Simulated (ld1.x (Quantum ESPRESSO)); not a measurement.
# Pseudopotential generation for promethium: PAW, PBE

Task: generate the file, and judge it by its errors in other configurations, its logarithmic derivatives, its ghosts and its cutoff.

The numbers are computed with ld1.x (Quantum ESPRESSO) 7.5 (PBE, scalar-relativistic, spin-unpolarised reference atom).

## (1) The atom and the settings

Typed settings, in words:

| Quantity | Value |
| --- | --- |
| element | promethium (Pm, Z = 61) |
| type | PAW |
| frozen core | [Kr] 4d10 |
| valence charge | 15 |
| reference configuration | 4f5 5s2 5p6 5d0 6s2 6p0 |
| partial waves | 5s (bound): rcut 1.90, rcutus 2.55 bohr; 6s (bound): rcut 1.90, rcutus 2.55 bohr; 5p (bound): rcut 2.70, rcutus 3.20 bohr; 6p (bound, empty): rcut 2.70, rcutus 3.20 bohr; 5d (bound, empty): rcut 1.85, rcutus 2.60 bohr; 5d channel at 0.8 Ry: rcut 1.85, rcutus 2.60 bohr; 4f (bound): rcut 1.25, rcutus 1.40 bohr; 4f channel at 0.8 Ry: rcut 1.25, rcutus 1.40 bohr |
| local potential | all-electron potential smoothed inside 2.15 bohr (lloc = -1) |
| core correction | Bessel-smoothed model core inside 1.40 bohr |
| augmentation charge | BESSEL, radius 1.00 bohr |

## (2) Generating the potential

Input file Pm.in:

```
 &input
   title='Pm', zed=61., rel=1, dft='PBE', iswitch=3,
   config='[Xe] 4f5 5d0 6s2 6p0',
   nld=4, rlderiv=3.50, eminld=-5.0, emaxld=5.0, deld=0.02
 /
 &inputp
   pseudotype=3, lpaw=.true., tm=.true., lloc=-1, rcloc=2.15,
   nlcc=.true., new_core_ps=.true., rcore=1.40,
   which_augfun='BESSEL', rmatch_augfun=1.00,
   file_pseudopw='Pm.UPF', file_wfcaegen='ae.wfc', file_wfcncgen='nc.wfc', file_beta='beta', file_chi='chi', file_wfcusgen='us.wfc'
 /
8
5S  1  0   2.00   0.00  1.90  2.55  0.0
6S  2  0   2.00   0.00  1.90  2.55  0.0
5P  2  1   6.00   0.00  2.70  3.20  0.0
6P  3  1   0.00   0.00  2.70  3.20  0.0
5D  3  2   0.00   0.00  1.85  2.60  0.0
5D  3  2   0.00   0.80  1.85  2.60  0.0
4F  4  3   5.00   0.00  1.25  1.40  0.0
4F  4  3   0.00   0.80  1.25  1.40  0.0
 &test
   configts(1)='4f5 5s2 5p6 5d0 6s2 6p0'
 /
```

Command:

```
$ ld1.x < Pm.in > Pm.out
```

Output in Pm.out (without the banner and most projector matrices):

```text
     Program LD1 v.7.5
     --------------------------- All-electron run ----------------------------

     Pm
     scalar relativistic calculation

     atomic number is 61.00
     dft =PBE   lsd =0 sic =0 latt =0  beta=0.20 tr2=1.0E-14
     Exchange-correlation= PBE
                           (   1   4   3   4   0   0   0)
     mesh =1259 r(mesh) = 100.89962 a.u. xmin = -7.00 dx = 0.01250
     1 Ry =  13.60569312 eV, c = 137.03599908

     n l     nl                  e(Ry)          e(Ha)          e(eV)
     1 0     1S 1( 2.00)     -3309.2406     -1654.6203    -45024.5119
     2 0     2S 1( 2.00)      -538.0379      -269.0189     -7320.3782
     2 1     2P 1( 6.00)      -480.4554      -240.2277     -6536.9290
     3 0     3S 1( 2.00)      -117.3281       -58.6640     -1596.3299
     3 1     3P 1( 6.00)       -99.2502       -49.6251     -1350.3677
     4 0     4S 1( 2.00)       -23.3280       -11.6640      -317.3940
     4 1     4P 1( 6.00)       -17.3969        -8.6985      -236.6970
     3 2     3D 1(10.00)       -74.4846       -37.2423     -1013.4152
     5 0     5S 1( 2.00)        -3.0775        -1.5388       -41.8717
     5 1     5P 1( 6.00)        -1.6663        -0.8331       -22.6710
     4 2     4D 1(10.00)        -9.0225        -4.5113      -122.7576
     4 3     4F 1( 5.00)        -0.1582        -0.0791        -2.1523
     5 2     5D 1( 0.00)        -0.1325        -0.0662        -1.8027
     6 0     6S 1( 2.00)        -0.2603        -0.1302        -3.5419
     6 1     6P 1( 0.00)        -0.0897        -0.0448        -1.2198

     final scf error:  5.3E-15 reached in  32 iterations

     Etot =  -20041.139296 Ry,  -10020.569648 Ha, -272673.591103 eV

     Ekin =   21377.325812 Ry,   10688.662906 Ha,  290853.334783 eV
     Encl =  -48731.525912 Ry,  -24365.762956 Ha, -663026.186974 eV
     Eh   =    7770.315099 Ry,    3885.157549 Ha,  105720.522701 eV
     Exc  =    -457.254295 Ry,    -228.627147 Ha,   -6221.261614 eV

     normalization and overlap integrals

     s(1S/1S) =  1.000000  <r> =   0.0232  <r2> =    0.0007  r(max) =   0.0148
     s(2S/2S) =  1.000000  <r> =   0.0990  <r2> =    0.0116  r(max) =   0.0843
     s(2P/2P) =  1.000000  <r> =   0.0871  <r2> =    0.0093  r(max) =   0.0673
     s(3S/3S) =  1.000000  <r> =   0.2605  <r2> =    0.0775  r(max) =   0.2379
     s(3P/3P) =  1.000000  <r> =   0.2588  <r2> =    0.0776  r(max) =   0.2350
     s(4S/4S) =  1.000000  <r> =   0.5929  <r2> =    0.3966  r(max) =   0.5497
     s(4P/4P) =  1.000000  <r> =   0.6278  <r2> =    0.4481  r(max) =   0.5779
     s(3D/3D) =  1.000000  <r> =   0.2362  <r2> =    0.0657  r(max) =   0.1924
     s(5S/5S) =  1.000000  <r> =   1.4405  <r2> =    2.3351  r(max) =   1.2861
     s(5P/5P) =  1.000000  <r> =   1.6938  <r2> =    3.2647  r(max) =   1.4574
     s(4D/4D) =  1.000000  <r> =   0.6882  <r2> =    0.5498  r(max) =   0.6000
     s(4F/4F) =  1.000000  <r> =   1.0687  <r2> =    1.6306  r(max) =   0.6387
     s(5D/5D) =  1.000000  <r> =   3.3295  <r2> =   13.9176  r(max) =   2.2015
     s(6S/6S) =  1.000000  <r> =   4.3769  <r2> =   21.7639  r(max) =   3.7215
     s(6P/6P) =  1.000000  <r> =   6.1009  <r2> =   42.8032  r(max) =   5.0235

     ------------------------ End of All-electron run ------------------------

     --------------------- Generating PAW atomic setup --------------------

      Generating local potential from pseudized AE potential:
      Matching radius rcloc =   2.1500

      Local pseudo, rcloc= 2.147 Estimated cut-off energy=     5.45 Ry

      Computing core charge for nlcc:

       r > 1.40 : true rho core
      Core charge pseudized with two Bessel functions
      Integrated core pseudo-charge :   6.99
      Wfc-us  5S rcutus= 2.558  Estimated cut-off energy=     8.65 Ry
      Wfc-us  6S rcutus= 2.558  Estimated cut-off energy=    17.59 Ry
      Wfc-us  5P rcutus= 3.203  Estimated cut-off energy=     8.57 Ry
      Wfc-us  6P rcutus= 3.203  Estimated cut-off energy=    16.08 Ry
      Wfc-us  5D rcutus= 2.622  Estimated cut-off energy=    16.34 Ry
      Wfc-us  5D rcutus= 2.622  Estimated cut-off energy=    20.23 Ry
      Wfc-us  4F rcutus= 1.404  Estimated cut-off energy=    80.04 Ry
      Wfc-us  4F rcutus= 1.404  Estimated cut-off energy=    94.61 Ry

     Required augmentation: BESSEL   radius:    1.000000
     Suggested rho cutoff for augmentation: 154.10 Ry

     Estimated PAW energy = -568.886062 Ryd

     The PAW screened D coefficients
     3.59110     2.94939     0.00000     0.00000     0.00000     0.00000
     0.00000     0.00000
     2.94939     1.72861     0.00000     0.00000     0.00000     0.00000
     0.00000     0.00000
     0.00000     0.00000    -0.65136     0.76809     0.00000     0.00000
     0.00000     0.00000
     0.00000     0.00000     0.76809     0.66538     0.00000     0.00000
     0.00000     0.00000
     0.00000     0.00000     0.00000     0.00000     0.08844     0.09409
     0.00000     0.00000
     0.00000     0.00000     0.00000     0.00000     0.09409     0.10813
     0.00000     0.00000
     0.00000     0.00000     0.00000     0.00000     0.00000     0.00000
    -3.29644    -1.72524
     0.00000     0.00000     0.00000     0.00000     0.00000     0.00000
    -1.72524    -0.90106

     The PAW descreened D coefficients (US)
     0.64774    -2.30118     0.00000     0.00000     0.00000     0.00000
     0.00000     0.00000
    -2.30118    -2.05862     0.00000     0.00000     0.00000     0.00000
     0.00000     0.00000
     0.00000     0.00000     8.71941    -3.11662     0.00000     0.00000
     0.00000     0.00000
     0.00000     0.00000    -3.11662    -4.74827     0.00000     0.00000
     0.00000     0.00000
     0.00000     0.00000     0.00000     0.00000     0.23390     0.33759
     0.00000     0.00000
     0.00000     0.00000     0.00000     0.00000     0.33759     0.43267
     0.00000     0.00000
     0.00000     0.00000     0.00000     0.00000     0.00000     0.00000
     4.84383     3.26658
     0.00000     0.00000     0.00000     0.00000     0.00000     0.00000
     3.26658     2.20091

     ------------------- End of pseudopotential generation -------------------

     [... the all-electron block is printed once more ...]


     Computing logarithmic derivative in   3.51801
     Computing logarithmic derivative in   3.51801
     Computing the partial wave expansion
     R is outside the sphere for l=    0 j= 0.00
     R is outside the sphere for l=    0 j= 0.00
     R is outside the sphere for l=    1 j= 0.00
     R is outside the sphere for l=    1 j= 0.00
     R is outside the sphere for l=    2 j= 0.00
     R is outside the sphere for l=    2 j= 0.00
     R is outside the sphere for l=    3 j= 0.00
     R is outside the sphere for l=    3 j= 0.00

     ---------------------- Testing the pseudopotential ----------------------

     Pm
     scalar relativistic calculation

     atomic number is 61.00   valence charge is 15.00
     dft = SLA  PW   PBX  PBC   lsd =0 sic =0 latt =0  beta=0.20 tr2=1.0E-14
     mesh =1259 r(mesh) = 100.89962 xmin = -7.00 dx = 0.01250

     n l     nl             e AE (Ry)        e PS (Ry)    De AE-PS (Ry)
     4 3     4F   1( 5.00)       -0.15819       -0.15837        0.00018
     1 0     5S   1( 2.00)       -3.07751       -3.07762        0.00011
     2 1     5P   1( 6.00)       -1.66629       -1.66640        0.00012
     3 2     5D   1( 0.00)       -0.13249       -0.13254        0.00005
     2 0     6S   1( 2.00)       -0.26032       -0.26035        0.00002
     3 1     6P   1( 0.00)       -0.08965       -0.08967        0.00001

     eps = 5.4E-15  iter = 17

     Etot =  -20041.139296 Ry,  -10020.569648 Ha, -272673.591103 eV
     Etotps =  -568.886069 Ry,    -284.443034 Ha,   -7740.089270 eV

     Ekin =     265.839218 Ry,     132.919609 Ha,    3616.926822 eV
     Encl =    -500.966501 Ry,    -250.483250 Ha,   -6815.996474 eV
     Ehrt =     123.495110 Ry,      61.747555 Ha,    1680.236573 eV
     Ecxc =    -457.253896 Ry,    -228.626948 Ha,   -6221.256192 eV
     (Ecc =     -12.278861 Ry,      -6.139431 Ha,    -167.062418 eV)

     ---------------------- End of pseudopotential test ----------------------
```

It took 1.3 s on 1 thread of Neoverse-V2, shared host. (Generation and the later configuration tests together.)

Partial waves on a coarse radial grid (AE all-electron, PS pseudo):

| r (bohr) | 6p AE | 6p PS |
| --- | --- | --- |
| 0.160 | 0.0626 | 0.0236 |
| 0.320 | -0.0226 | 0.0904 |
| 0.480 | -0.1037 | 0.1896 |
| 0.640 | -0.0567 | 0.3052 |
| 0.800 | 0.0364 | 0.4185 |
| 0.960 | 0.1167 | 0.5120 |
| 1.120 | 0.1649 | 0.5714 |
| 1.280 | 0.1807 | 0.5882 |
| 1.440 | 0.1707 | 0.5607 |
| 1.600 | 0.1422 | 0.4937 |
| 1.760 | 0.1018 | 0.3970 |
| 1.920 | 0.0548 | 0.2834 |
| 2.080 | 0.0049 | 0.1661 |
| 2.240 | -0.0453 | 0.0562 |
| 2.400 | -0.0941 | -0.0388 |
| 2.560 | -0.1404 | -0.1157 |
| 2.720 | -0.1835 | -0.1754 |
| 2.880 | -0.2233 | -0.2217 |
| 3.040 | -0.2595 | -0.2595 |
| 3.200 | -0.2923 | -0.2923 |
| 3.360 | -0.3216 | -0.3216 |
| 3.520 | -0.3476 | -0.3476 |
| 3.680 | -0.3703 | -0.3703 |
| 3.840 | -0.3898 | -0.3898 |
| 4.000 | -0.4063 | -0.4063 |
| 4.160 | -0.4198 | -0.4198 |

## (3) Testing the new file in other configurations

Input file Pm.test.in:

```
 &input
   title='Pm', zed=61., rel=1, dft='PBE', iswitch=2,
   config='[Xe] 4f5 5d0 6s2 6p0'
 /
 &test
   file_pseudo='Pm.UPF', nconf=8,
   configts(1)='4f5 5s2 5p6 5d0 6s2 6p0',
   configts(2)='4f5 5s2 5p6 5d0 6s1 6p0',
   configts(3)='4f5 5s2 5p6 5d0 6s0 6p0',
   configts(4)='4f4 5s2 5p6 5d0 6s0 6p0',
   configts(5)='4f5 5s2 5p6 5d1 6s0 6p0',
   configts(6)='4f5 5s1 5p6 5d0 6s2 6p0',
   configts(7)='4f4 5s2 5p6 5d1 6s1 6p0',
   configts(8)='4f5 5s2 5p6 5d1 6s1 6p0'
 /
```

Command:

```
$ ld1.x < Pm.test.in > Pm.test.out
```

Pm.test.out, the pseudopotential blocks:

```text
     ---------------------- Testing the pseudopotential ----------------------

     Pm
     scalar relativistic calculation

     atomic number is 61.00   valence charge is 15.00
     dft =SLA  PW   PBX  PBC   lsd =0 sic =0 latt =0  beta=0.20 tr2=1.0E-14
     mesh =1259 r(mesh) = 100.89962 xmin = -7.00 dx = 0.01250

     n l     nl             e AE (Ry)        e PS (Ry)    De AE-PS (Ry)
     4 3     4F   1( 5.00)       -0.15819       -0.15837        0.00018
     1 0     5S   1( 2.00)       -3.07751       -3.07762        0.00011
     2 1     5P   1( 6.00)       -1.66629       -1.66640        0.00012
     3 2     5D   1( 0.00)       -0.13249       -0.13254        0.00005
     2 0     6S   1( 2.00)       -0.26032       -0.26035        0.00002
     3 1     6P   1( 0.00)       -0.08965       -0.08967        0.00001

     eps = 7.9E-15  iter = 17

     Etot =  -20041.139296 Ry,  -10020.569648 Ha, -272673.591103 eV
     Etotps =  -568.886069 Ry,    -284.443034 Ha,   -7740.089270 eV

     Ekin =     265.839218 Ry,     132.919609 Ha,    3616.926823 eV
     Encl =    -500.966501 Ry,    -250.483250 Ha,   -6815.996473 eV
     Ehrt =     123.495110 Ry,      61.747555 Ha,    1680.236573 eV
     Ecxc =    -457.253896 Ry,    -228.626948 Ha,   -6221.256192 eV
     (Ecc =     -12.278861 Ry,      -6.139431 Ha,    -167.062418 eV)

     ---------------------- End of pseudopotential test ----------------------
```

7 tests gave no usable energy difference (4f5 5s2 5p6 5d0 6s1 6p0; 4f5 5s2 5p6 5d0 6s0 6p0; 4f4 5s2 5p6 5d0 6s0 6p0; 4f5 5s2 5p6 5d1 6s0 6p0; others); the test run stopped with "negative rho".

## (4) Does it scatter like the atom?

Taken from the files of the generation run. The phase is arctan(r·u′/u) with u = r·R, unwrapped, with energies in Ry. A pole is an energy at which the radial function vanishes at the test radius. The pseudo phase is shifted by a multiple of π to meet the all-electron one at the reference energy. Levels narrower than the energy grid can be missing from the poles. Left out: p, where the overlap operator is not positive , so their phases aren't trusted. The last column is the largest difference on the grid between −1 and +1 Ry.

| channel | radius (bohr) | reference (Ry) | poles AE | poles PS | window around the reference with phases within 0.05 rad (Ry) | largest difference near zero (rad) |
| --- | --- | --- | --- | --- | --- | --- |
| s | 3.52 | -0.26 | -3.06, 1.30 | -3.06, 1.31 | below 3.3 | 0.000 |
| d | 3.52 | -0.13 | 0.32, 3.98 | 0.32, 3.87 | the whole range | 0.000 |
| f | 3.52 | -0.16 | -0.14, 2.44 | -0.14, 2.44 | below 4.0 | 0.000 |

Phases (rad) along the scan:

| E (Ry) | s AE | s PS | f AE | f PS |
| --- | --- | --- | --- | --- |
| -5.00 | 1.434 | 1.434 | 1.449 | 1.449 |
| -4.48 | 1.424 | 1.424 | 1.443 | 1.443 |
| -3.96 | 1.411 | 1.411 | 1.436 | 1.436 |
| -3.44 | 1.390 | 1.390 | 1.427 | 1.427 |
| -2.92 | -1.728 | -1.728 | 1.417 | 1.417 |
| -2.40 | -1.774 | -1.774 | 1.403 | 1.403 |
| -1.88 | -1.815 | -1.815 | 1.386 | 1.386 |
| -1.36 | -1.881 | -1.881 | 1.361 | 1.361 |
| -0.84 | -2.034 | -2.034 | 1.323 | 1.323 |
| -0.32 | -2.681 | -2.681 | 1.217 | 1.217 |
| 0.20 | -4.238 | -4.238 | -1.926 | -1.926 |
| 0.72 | -4.584 | -4.583 | -2.254 | -2.254 |
| 1.24 | -4.702 | -4.702 | -3.767 | -3.767 |
| 1.76 | -4.776 | -4.775 | -4.500 | -4.500 |
| 2.28 | -4.848 | -4.845 | -4.678 | -4.678 |
| 2.80 | -4.957 | -4.947 | -4.780 | -4.779 |
| 3.32 | -5.250 | -5.197 | -4.892 | -4.890 |
| 3.84 | -6.755 | -6.478 | -5.171 | -5.156 |
| 4.36 | -7.529 | -7.470 | -6.937 | -6.852 |
| 4.88 | -7.694 | -7.668 | -7.609 | -7.593 |

## (5) Cutoff and ghost test in a Bessel basis

A separate test, outside the generator: the pseudo-atom's Hamiltonian at the reference potential is diagonalised in spherical Bessel functions j_l(qr) that vanish at 20 bohr, with q² up to the cutoff.

No cutoffs are read. The overlap operator is not positive in p (lowest eigenvalue -0.469), so the test is not defined there. The ghost test is not conclusive.

## (6) Outcome

```
                                                quantity                        value
                                                 cutoffs               not determined
                                            bound ghosts               not determined
                                     configuration tests  no usable energy difference
largest phase difference near zero energy, channels read                    0.000 rad
         lowest eigenvalue of the overlap (Bessel basis)                   -0.469 (p)
```

**Reading.** The overlap operator is not positive definite in p, so a plane-wave run would break down once the basis is large enough. The test run broke off, so later configurations gave nothing; no test gave an energy difference. No cutoffs are read. Ghosts could not be judged. Near zero energy the phases of the channels with partial waves that could be evaluated agree within 0.001 rad. These are tests on the free atom; a crystal test is still owed.
